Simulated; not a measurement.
**Fe2CS (element-swapped structure): how the settings move a relaxation**

Aim: see which settings change the result for Fe2CS (element-swapped structure), by how much, and at what cost.

Program: an electronic-structure code. Level of theory: reference: DFT PBEsol, plane waves, PAW, scalar-relativistic, no spin polarisation. These are calculated values, not measurements.

**1. The structure to begin with**

It takes space group R-3m (No. 166, trigonal). Conventional cell: a = 3.084 Å, b = 3.084 Å, c = 17.248 Å, α = 90.00°, β = 90.00°, γ = 120.00°. Around S (site symmetry -3m) lie 6 Fe at 2.49 Å. Around C (site symmetry -3m) lie 6 Fe at 2.11 Å. Fe (site symmetry 3m) is surrounded by 3 C at 2.11 Å and 3 S at 2.49 Å.

Coordinates:

```
S C Fe
1.0
     1.54184    2.67054    0.00000
    -1.54184    2.67054    0.00000
     0.00000   -1.78036    5.74936
S C Fe
1 1 2
Direct
  0.00000 0.00010 0.00010
  0.50000 0.50000 0.50000
  0.23220 0.23220 0.69660
  0.76780 0.76780 0.30340
```

**2. Reference**

Contents of input.yaml:

```yaml
crystal:
  lattice:
    - [1.541839, 2.670539, 0.0]
    - [-1.541839, 2.670539, 0.0]
    - [0.0, -1.780359, 5.749359]
  atoms:
    - { symbol: S, position: [0.0, 0.0001, 0.0001] }
    - { symbol: C, position: [0.5, 0.5, 0.5] }
    - { symbol: Fe, position: [0.2322, 0.2322, 0.6966] }
    - { symbol: Fe, position: [0.7678, 0.7678, 0.3034] }
  symmetry: { tolerance: 0.0003 }
kpoints:
  mp_grid: { grid: [7, 7, 7], shift: [0, 0, 0] }
magnetization:
  spin_polarized: false
scf:
  occupations: { method: fermi_dirac }
hamiltonian:
  pseudopotentials: { kind: paw }
  xc: pbesol
basis:
  ecutwfc: 420
output:
  forces: true
  stress: true
  eigenvalues: true
relax:
  max_steps: 40
  cell: {}
```

Command:

```
dft run input.yaml --threads 1 --pin off --max-ram 2560MiB --backend cpu --events-out ev --progress --plain --runs-dir out
```

Log, shortened:

```text
Warning: the atoms were moved onto the symmetric positions of the space group found under crystal.symmetry.tolerance 3.0e-4 (fractional; no operation is sought that the atoms, as they stand in a round, miss by more than twice it, and no atom is moved by as much as it), and the run uses [...]
Warning: RAYON_NUM_THREADS=1 ignored (pool sized by the plan → 1); use --threads N
[...]
Pseudopotentials: kind: paw
Pseudopotential: S, paw, valence charge 6, recommended cutoff 420 eV (normal), S.paw
Pseudopotential: C, paw, valence charge 4, recommended cutoff 420 eV (normal), C.paw
Pseudopotential: Fe, paw, valence charge 16, recommended cutoff 420 eV (normal), Fe.paw
Functional definition: PBEsol
[...]
Crystal: 4 atoms, lattice volume = 47.346 Å³
Basis set: ecut = 420 eV, 925 PW (Γ), exchange–correlation on 48×48×90 points (8 copies of the dense FFT grid, shifted against one another)
Bands: 26, of which v1, the nominal top of the filled ones, is band 21 counted from 1 (20 counted from 0)
Symmetry: 12 space group operations
Space group: R-3m (ITA 166), of the structure as read, at distance tolerance 1.1e-3 Å
k-points: 44 of 343
[...]
SCF iter   1: F=—  HF=-10027.925827 eV  |F-HF|=—  |Δ(HF+E_count)|=         —  Δρ=1.66e-2  dr2=1.09e-1  ethr=1.77e-3  ⟨swp⟩=5.0  Hψ=4481  notcnv=0
[...]
relax step   1: F+E_penalty+E_count = -10027.90527248 eV  Δ(F+E_penalty+E_count) = +0.000e0 eV  max|allowed force component| = 2.290e0 eV/Å  Δτ_max = 0.0000 Å  P = -35.037 GPa  Ω = 47.346 Å³  (8 SCF iters, dr2 threshold 1.00e-7 eV, accepted)
[...]
relax step  10: F+E_penalty+E_count = -10029.41507859 eV  Δ(F+E_penalty+E_count) = +1.840e-5 eV  max|allowed force component| = 8.281e-5 eV/Å  Δτ_max = 0.0000 Å  P = -0.002 GPa  Ω = 39.429 Å³  stress off target by 2.01e-3 GPa  SCF on the basis re-selected at this cell (its energy is not [...]
SCF converged after 7 iterations
Free energy (F): -10029.415079 eV
[...]
E sigma→0 (E₀):  -10029.340552 eV
Entropy (-TS):   -0.149053 eV (-37.263 meV/atom)
Fermi energy:    17.042939 eV
[...]
--- Forces (eV/Å), atoms counted from 1 ---
  atom   1  S     -0.00000000     0.00000000     0.00000000
  atom   2  C     -0.00000000    -0.00000000     0.00000000
  atom   3  Fe     0.00000000    -0.00000000    -0.00008281
  atom   4  Fe     0.00000000     0.00000000     0.00008281
[...]
--- Stress (GPa, compression-positive) ---
       -0.001605       0.000000      -0.000000
        0.000000      -0.001605      -0.000000
       -0.000000      -0.000000      -0.002011
  P = ⅓ Tr σ = -0.0017 GPa (-0.017 kbar)
--- Band table (eV; the first three rows and the last of 44) ---
[... band rows left out ...]
[...]
--- Relaxed structure (8 steps of the walk, 8 accepted, 2 SCFs on fresh bases) ---
  F+E_penalty+E_count = -10029.41507859 eV   max|allowed force component| = 8.281e-5 eV/Å   (the final SCF, on the basis selected at the relaxed cell)
  cell:  # Å, volume = 39.4287 Å³
    - [1.476865300152737, 2.5580057357999997, -7.415339143665314e-8]
    - [-1.476865300152737, 2.5580057357999997, -7.415339143665314e-8]
    - [1.7298046845305204e-33, -1.705337005924059, 5.218436006417805]
  atoms:
    - { symbol: S, position: [2.011497766304616e-19, -2.9746547106492584e-17, 6.713280515922645e-17] }
    - { symbol: C, position: [0.5, 0.5, 0.4999999999999999] }
    - { symbol: Fe, position: [0.22363951039506674, 0.22363951039506674, 0.6709185311852004] }
    - { symbol: Fe, position: [0.7763604896049333, 0.7763604896049331, 0.3290814688147998] }
```

Run time: 25 s. Hardware: 1 thread, shared host; peak memory 0.44 GiB.

**3. Changed: symmetry.detect false, accuracy low, tolerance left out**

Edit input.yaml of step 2 so:

```diff
@@ -10,3 +10,3 @@
     - { symbol: Fe, position: [0.7678, 0.7678, 0.3034] }
-  symmetry: { tolerance: 0.0003 }
+  symmetry: { detect: false }
 kpoints:
@@ -29 +29,2 @@
   cell: {}
+accuracy: low
```

Command:

```
dft run input.yaml --threads 1 --pin off --max-ram 2560MiB --backend cpu --events-out ev --progress --plain --runs-dir out
```

Log, shortened:

```text
Warning: RAYON_NUM_THREADS=1 ignored (pool sized by the plan → 1); use --threads N
[...]
the start keeps a symmetry that the run doesn't impose, so 4 atoms are moved at random by 1.00e-2 Å, to let the relaxation leave a saddle point. relax.escape_saddle: false keeps them in place
[...]
[... 5 set-up lines as earlier in the session ...]
[...]
Crystal: 4 atoms, lattice volume = 47.346 Å³
Basis set: ecut = 420 eV, 925 PW (Γ), exchange–correlation on 48×48×90 points (8 copies of the dense FFT grid, shifted against one another)
Bands: 26, of which v1, the nominal top of the filled ones, is band 21 counted from 1 (20 counted from 0)
Symmetry: 1 space group operations
k-points: 172 of 343 (time reversal used)
[...]
WARN: the relaxation ended near the 2 symmetry operations of its rattled start. A stable structure does so, and so can a saddle point along a move or strain that wasn't checked. `relax.random_displacement` or `relax.escape_saddle: true` tries the moves, and a distorted `crystal.lattice` a strain
[...]
  atom   4  Fe     0.00001905    -0.00008380    -0.00007460
[...]
--- Stress (GPa, compression-positive) ---
       -0.000664      -0.000172       0.000070
       -0.000172      -0.000744      -0.000018
        0.000070      -0.000018      -0.001011
  P = ⅓ Tr σ = -0.0008 GPa (-0.008 kbar)
--- Band table (eV; the first three rows and the last of 172) ---
[... band rows left out ...]
[...]
--- Relaxed structure (8 steps of the walk, 8 accepted, 2 SCFs on fresh bases) ---
  F+E_penalty+E_count = -10029.41507873 eV   max|allowed force component| = 1.102e-4 eV/Å   (the final SCF, on the basis selected at the relaxed cell)
  cell:  # Å, volume = 39.4286 Å³
    - [1.4768667787050118, 2.558006628549035, -6.275828128656919e-7]
    - [-1.4768619329104675, 2.5580038308235515, 1.1725691601634426e-6]
    - [-4.971555295693603e-6, -1.705335913857831, 5.218427163899033]
  atoms:
    - { symbol: S, position: [0.000814967667335901, 0.0008887497244893334, 0.0005997464649434256] }
    - { symbol: C, position: [0.5008181800433598, 0.5008956917002896, 0.5005995528257072] }
    - { symbol: Fe, position: [0.22446014107400944, 0.2245384935921492, 0.6715201025506785] }
    - { symbol: Fe, position: [0.7771810160666006, 0.777260642227762, 0.3296844405233721] }
```

Run time: 2.4 min. Hardware: 1 thread of an x86-64 CPU, shared host; peak memory 0.57 GiB.

Changing the use of symmetry and accuracy level hardly moves the energy: 0.0 meV/atom.

**4. Changed: occupations.width 0.3, preconditioner ldos, accuracy medium**

Edit input.yaml of step 2 so:

```diff
@@ -16,3 +16,4 @@
 scf:
-  occupations: { method: fermi_dirac }
+  occupations: { method: fermi_dirac, width: 0.3 }
+  mixing: { preconditioner: ldos }
 hamiltonian:
@@ -29 +30,2 @@
   cell: {}
+accuracy: medium
```

Command:

```
dft run input.yaml --threads 1 --pin off --max-ram 2560MiB --backend cpu --events-out ev --progress --plain --runs-dir out
```

Log, shortened:

```text
Warning: the atoms were moved onto the symmetric positions of the space group found under crystal.symmetry.tolerance 3.0e-4 (fractional; no operation is sought that the atoms, as they stand in a round, miss by more than twice it, and no atom is moved by as much as it), and the run uses [...]
Warning: RAYON_NUM_THREADS=1 ignored (pool sized by the plan → 1); use --threads N
[...]
band count auto-derived: 28 (N_el = 42.0; filled up to band 21; 26 by the electrons, moments and atoms)
[...]
[... 5 set-up lines as earlier in the session ...]
[...]
Crystal: 4 atoms, lattice volume = 47.346 Å³
Basis set: ecut = 420 eV, 925 PW (Γ), exchange–correlation on 48×48×90 points (8 copies of the dense FFT grid, shifted against one another)
[...]
  atom   2  C      0.00000000     0.00000000     0.00000000
  atom   3  Fe    -0.00000000     0.00000000     0.00098057
  atom   4  Fe    -0.00000000    -0.00000000    -0.00098057
[...]
--- Stress (GPa, compression-positive) ---
       -0.005144      -0.000000      -0.000000
        0.000000      -0.005144      -0.000000
        0.000000      -0.000000      -0.011087
  P = ⅓ Tr σ = -0.0071 GPa (-0.071 kbar)
--- Band table (eV; the first three rows and the last of 44) ---
[...]
--- Relaxed structure (8 steps of the walk, 8 accepted, 2 SCFs on fresh bases) ---
  F+E_penalty+E_count = -10029.97664814 eV   max|allowed force component| = 9.806e-4 eV/Å   (the final SCF, on the basis selected at the relaxed cell)
  cell:  # Å, volume = 39.8526 Å³
    - [1.4785877402756629, 2.5609890896059024, -7.423987513709729e-8]
    - [-1.4785877402756629, 2.5609890896059024, -7.423987513709729e-8]
    - [0.0, -1.707325907191105, 5.262253772389209]
  atoms:
    - { symbol: S, position: [1.0889398957815915e-26, -2.994769687223363e-17, 6.652935580914177e-17] }
    - { symbol: C, position: [0.5, 0.5, 0.5] }
    - { symbol: Fe, position: [0.22407525499317466, 0.22407525499317466, 0.6722257649795241] }
    - { symbol: Fe, position: [0.7759247450068255, 0.7759247450068253, 0.32777423502047603] }
```

Run time: 24 s. Hardware: 1 thread, shared host; peak memory 0.42 GiB.

Changing the smearing, mixing and accuracy level moves the energy by -8.9 meV/atom (σ→0 values), and the final volume goes from 39.43 to 39.85 Å³. These settings are too coarse to quote as the system's properties.

**5. Changed: dr2_threshold 1.0e-06, scf.algorithm direct_min**

Edit input.yaml of step 2 so:

```diff
@@ -17,2 +17,4 @@
   occupations: { method: fermi_dirac }
+  convergence: { dr2_threshold: 1.0e-06 }
+  algorithm: direct_min
 hamiltonian:
```

Command:

```
dft run input.yaml --threads 1 --pin off --max-ram 2560MiB --backend cpu --events-out ev --progress --plain --runs-dir out
```

Log, shortened:

```text
Warning: the atoms were moved onto the symmetric positions of the space group found under crystal.symmetry.tolerance 3.0e-4 (fractional; no operation is sought that the atoms, as they stand in a round, miss by more than twice it, and no atom is moved by as much as it), and the run uses [...]
Warning: scf.convergence.dr2_threshold = 1e-6 eV is looser than this run's default, which is 1e-7 eV or tighter. The error in the forces grows as the threshold's square root, so leave the key out unless less accurate forces are enough
Warning: relax.cell: scf.convergence.dr2_threshold = 1e-6 eV is looser than the 4e-10 eV advised for a relaxation that steers and ends on the stress (1e-10 eV for each atom of the cell: 4). What an SCF threshold leaves in a stress goes as its square root, and in the free energy as the [...]
Warning: RAYON_NUM_THREADS=1 ignored (pool sized by the plan → 1); use --threads N
[...]
[... 5 set-up lines as earlier in the session ...]
[...]
Crystal: 4 atoms, lattice volume = 47.346 Å³
[...]
E sigma→0 (E₀):  -10029.340551 eV
Entropy (-TS):   -0.149054 eV (-37.264 meV/atom)
Fermi energy:    17.042909 eV
[...]
--- Forces (eV/Å), atoms counted from 1 ---
  atom   1  S     -0.00000000     0.00000000     0.00000000
  atom   2  C     -0.00000000     0.00000000     0.00000000
  atom   3  Fe     0.00000000     0.00000000     0.00025439
  atom   4  Fe    -0.00000000    -0.00000000    -0.00025439
[...]
--- Stress (GPa, compression-positive) ---
       -0.004174       0.000000       0.000000
        0.000000      -0.004174       0.000000
       -0.000000       0.000000      -0.002689
  P = ⅓ Tr σ = -0.0037 GPa (-0.037 kbar)
--- Band table (eV; the first three rows and the last of 44) ---
[... band rows left out ...]
[...]
--- Relaxed structure (8 steps of the walk, 8 accepted, 2 SCFs on fresh bases) ---
  F+E_penalty+E_count = -10029.41507823 eV   max|allowed force component| = 2.544e-4 eV/Å   (the final SCF, on the basis selected at the relaxed cell)
  cell:  # Å, volume = 39.4289 Å³
    - [1.4768695500839928, 2.558013096896863, -7.415360482565723e-8]
    - [-1.4768695500839928, 2.558013096896863, -7.415360482565723e-8]
    - [1.5164892395886006e-33, -1.7053419133220784, 5.21843219470913]
  atoms:
    - { symbol: S, position: [5.783055839163783e-19, -2.936939129920666e-17, 6.826427269063526e-17] }
    - { symbol: C, position: [0.5, 0.5, 0.49999999999999994] }
    - { symbol: Fe, position: [0.22363905339676166, 0.22363905339676166, 0.6709171601902849] }
    - { symbol: Fe, position: [0.7763609466032387, 0.7763609466032385, 0.3290828398097153] }
```

Run time: 60 s. Hardware: 1 thread, shared host; peak memory 0.5 GiB.

The changed convergence setting and solver doesn't alter the result here (within 0.5 meV/atom). Cost: 41 SCF cycles against 69, 60 s against 25 s.

(Part 1 of 2 ends here.)
